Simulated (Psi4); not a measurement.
# Si4H10 (SMILES [SiH3][SiH]([SiH3])[SiH3]): MP2/6-31G(d) (spherical functions)

What is the vertical ionisation energy of Si4H10 at MP2/6-31G* (spherical functions)? 

The results are computed with Psi4 1.11.

3 further runs of the same task are left out: 3 set aside as unsound or not needed. Runs told in other sessions of the task aren't counted.

## 1. Starting point

Si4H10: 14 atoms, total charge 0, spin state singlet. SMILES: `[SiH3][SiH]([SiH3])[SiH3]`. The coordinates come from a PBE0-D4/def2-TZVP relaxation.

Bond lengths: Si1–Si2 2.337 Å, Si2–Si3 2.337 Å, Si2–Si4 2.337 Å, Si1–H5 1.488 Å, Si1–H6 1.488 Å, Si1–H7 1.488 Å, Si2–H8 1.492 Å, Si3–H9 1.488 Å, Si3–H10 1.488 Å, Si3–H11 1.488 Å, Si4–H12 1.488 Å, Si4–H13 1.488 Å, Si4–H14 1.488 Å. Some angles: Si1–Si2–Si3 109.6°, Si1–Si2–Si4 109.6°, Si3–Si2–Si4 109.6°, Si1–Si2–H8 109.3°, Si3–Si2–H8 109.3°, Si4–Si2–H8 109.3°, Si2–Si1–H5 110.8°, Si2–Si1–H6 110.8°, Si2–Si1–H7 109.2°, Si2–Si3–H9 109.2°.

## 2. A single-point energy at MP2/6-31G(d) (spherical functions)

input.inp

```
memory 2200 MB

molecule {
  0 1
  Si    -2.99823947     0.84994212    -2.77453369
  Si    -0.82713312    -0.06296567     0.96198398
  Si     2.12405216     3.12020239     1.77840236
  Si     1.24729483    -3.94181752     0.56215573
  H     -4.89212299    -1.14882120    -3.34243419
  H     -4.32276741     3.32227081    -2.58081787
  H     -1.16339099     0.97859467    -4.90117478
  H     -2.66360677    -0.20250305     3.09788473
  H      3.95143622     3.25467530    -0.35426696
  H      3.54382230     2.58221626     4.14466072
  H      0.85534674     5.61624715     2.03238155
  H      2.65417703    -4.56841291     2.91426004
  H      3.07789143    -3.79485352    -1.56692311
  H     -0.58675996    -6.00475594     0.02844038
  units au
  symmetry c1
  no_reorient
  no_com
}

set {
  basis 6-31G*
  puream true
  e_convergence 1e-09
  d_convergence 1e-08
  scf_type pk
  num_frozen_docc 20
  mp2_type conv
}

E, wfn = energy("mp2", return_wfn=True)
print_variables()
```

Command:

```bash
$ psi4 -n 1 input.inp input.out
```

input.out:

```text
[...]
  Running in c1 symmetry.
[...]
  Nuclear repulsion =  328.836297863408276
[...]
  Multiplicity = 1
[...]
  Nalpha       = 33
  Nbeta        = 33
[...]
    Number of basis functions: 92
[...]
   @RHF iter   1: -1161.39560981330419   -9.66907e-01   2.19470e-03 DIIS/ADIIS
[...]
   @RHF iter  10: -1161.46361438534086   -3.86535e-12   1.94732e-09 DIIS
[...]
    Orbital Energies [Eh]
    ---------------------
    Doubly Occupied:
       1A    -68.756877     2A    -68.756877     3A    -68.756866
       4A    -68.742882     5A     -6.123033     6A     -6.123032
       7A     -6.123030     8A     -6.112258     9A     -4.228131
      10A     -4.228130    11A     -4.228128    12A     -4.228116
      13A     -4.228116    14A     -4.228116    15A     -4.227929
      16A     -4.227928    17A     -4.227923    18A     -4.217145
      19A     -4.216951    20A     -4.216951    21A     -0.782375
      22A     -0.717777    23A     -0.717776    24A     -0.628820
      25A     -0.505303    26A     -0.494173    27A     -0.494159
      28A     -0.484687    29A     -0.484667    30A     -0.480973
      31A     -0.443276    32A     -0.384292    33A     -0.384287
[...]
  @RHF Final Energy: -1161.46361438534086
   => Energetics <=
    Nuclear Repulsion Energy =            328.8362978634082765
    One-Electron Energy =               -2266.1978573536116528
    Two-Electron Energy =                 775.8979451048626288
    Total Energy =                      -1161.4636143853408612
[...]
 Multipole Moments:
 ------------------------------------------------------------------------------------
     Multipole            Electronic (a.u.)      Nuclear  (a.u.)        Total (a.u.)
 ------------------------------------------------------------------------------------
 L = 1.  Multiply by 2.5417464519 to convert [e a0] to [Debye]
 Dipole X            :          5.8594036           -5.9023328           -0.0429292
 Dipole Y            :          0.4469843           -0.4502839           -0.0032996
 Dipole Z            :         -6.8141974            6.8641278            0.0499304
 Magnitude           :                                                    0.0659306
[...]
	SCS-MP2 Total Energy (a.u.)        : -1161.80043093565814
	SOS-MP2 Total Energy (a.u.)        : -1161.78269831615285
	SCSN-MP2 Total Energy (a.u.)       : -1161.55724261632895
[...]
	SOS-PI-MP2 Total Energy (a.u.)     : -1161.83587897128814
[...]
	MP2 Total Energy (a.u.)            : -1161.78271551953344
[...]
```

It took 6 s on 1 thread of AMD EPYC 9R45 (Zen 5), shared host; peak memory 0.48 GiB.

## 3. The doublet cation at the same level

calc.in

```
memory 2200 MB

molecule m {
  1 2
  Si    -2.99823947     0.84994212    -2.77453369
  Si    -0.82713312    -0.06296567     0.96198398
  Si     2.12405216     3.12020239     1.77840236
  Si     1.24729483    -3.94181752     0.56215573
  H     -4.89212299    -1.14882120    -3.34243419
  H     -4.32276741     3.32227081    -2.58081787
  H     -1.16339099     0.97859467    -4.90117478
  H     -2.66360677    -0.20250305     3.09788473
  H      3.95143622     3.25467530    -0.35426696
  H      3.54382230     2.58221626     4.14466072
  H      0.85534674     5.61624715     2.03238155
  H      2.65417703    -4.56841291     2.91426004
  H      3.07789143    -3.79485352    -1.56692311
  H     -0.58675996    -6.00475594     0.02844038
  units bohr
  symmetry c1
  no_reorient
  no_com
}

set {
  basis           6-31G*
  reference       uhf
  puream          true
  e_convergence   1e-09
  d_convergence   1e-08
  scf_type        pk
  num_frozen_docc 20
  mp2_type        conv
  maxiter         100
}

energy("mp2")
```

Command:

```bash
$ psi4 calc.in calc.out -n 1
```

calc.out:

```text
[...]
  Running in c1 symmetry.
[...]
  Nuclear repulsion =  328.836297863408276
[...]
  Multiplicity = 2
[...]
  Nalpha       = 33
  Nbeta        = 32
[...]
    Number of basis functions: 92
[...]
   @UHF iter   1: -1161.03057453468705   -6.01872e-01   2.45226e-03 DIIS/ADIIS
[...]
   @UHF iter  23: -1161.12254373413680   -5.22959e-12   7.70865e-09 DIIS
[...]
   @S^2 Observed:                7.673925726E-01
[...]
    Orbital Energies [Eh]
    ---------------------
    Alpha Occupied:
       1A    -68.989656     2A    -68.968645     3A    -68.928049
       4A    -68.928011     5A     -6.356526     6A     -6.340389
       7A     -6.294743     8A     -6.294706     9A     -4.467584
      10A     -4.458779    11A     -4.458658    12A     -4.451969
      13A     -4.442268    14A     -4.441776    15A     -4.401045
      16A     -4.401005    17A     -4.399135    18A     -4.399099
      19A     -4.399065    20A     -4.399030    21A     -1.012029
      22A     -0.920645    23A     -0.885541    24A     -0.823270
      25A     -0.701209    26A     -0.695236    27A     -0.676339
      28A     -0.656088    29A     -0.646539    30A     -0.639178
      31A     -0.638520    32A     -0.615329    33A     -0.577510
[...]
  @UHF Final Energy: -1161.12254373413680
   => Energetics <=
    Nuclear Repulsion Energy =            328.8362978634082765
    One-Electron Energy =               -2253.3956522562702958
    Two-Electron Energy =                 763.4368106587254488
    Total Energy =                      -1161.1225437341367979
  UHF NO Occupations:
  HONO-2 :   31  A 1.9984026
  HONO-1 :   32  A 1.9944423
  HONO-0 :   33  A 1.0000000
  LUNO+0 :   34  A 0.0055577
  LUNO+1 :   35  A 0.0015974
[...]
 Multipole Moments:
 ------------------------------------------------------------------------------------
     Multipole            Electronic (a.u.)      Nuclear  (a.u.)        Total (a.u.)
 ------------------------------------------------------------------------------------
 L = 1.  Multiply by 2.5417464519 to convert [e a0] to [Debye]
 Dipole X            :          5.0500613           -5.9023328           -0.8522715
 Dipole Y            :          0.6036934           -0.4502839            0.1534094
 Dipole Z            :         -7.1434322            6.8641278           -0.2793043
 Magnitude           :                                                    0.9098968
[...]
	SCS-MP2 Total Energy (a.u.)        : -1161.44773339005428
	SOS-MP2 Total Energy (a.u.)        : -1161.43138054349583
	SCSN-MP2 Total Energy (a.u.)       : -1161.20888676396521
[...]
	SOS-PI-MP2 Total Energy (a.u.)     : -1161.48285334505590
[...]
	MP2 Total Energy (a.u.)            : -1161.42896628161134
[...]
```

It took 6.9 s on 1 thread of AMD EPYC 9R45 (Zen 5), shared host; peak memory 0.48 GiB.

## 4. Summary of results

At MP2/6-31G* (spherical functions), 20 core orbitals frozen:

| quantity | value |
| --- | --- |
| singlet Si4H10: total energy | -1161.78272 Eh |
| singlet Si4H10: HOMO energy (Hartree–Fock orbitals) | -10.46 eV |
| singlet Si4H10: LUMO energy (Hartree–Fock orbitals) | 3.17 eV |
| singlet Si4H10: HOMO–LUMO gap (Hartree–Fock orbitals) | 13.63 eV |
| singlet Si4H10: correlation energy (20 core orbitals frozen) | -319.1 mEh |
| doublet cation: total energy | -1161.42897 Eh |
| doublet cation: HOMO energy (Hartree–Fock orbitals) (highest over α and β) | -15.24 eV |
| doublet cation: LUMO energy (Hartree–Fock orbitals) (lowest over α and β) | -8.11 eV |
| doublet cation: correlation energy (20 core orbitals frozen) | -306.4 mEh |
| doublet cation: ⟨S²⟩ of the reference determinant | 0.767 |
| vertical ionisation energy (to the doublet cation) | 9.626 eV |

What this shows: Removing an electron at fixed nuclei costs 9.63 eV (222 kcal/mol).
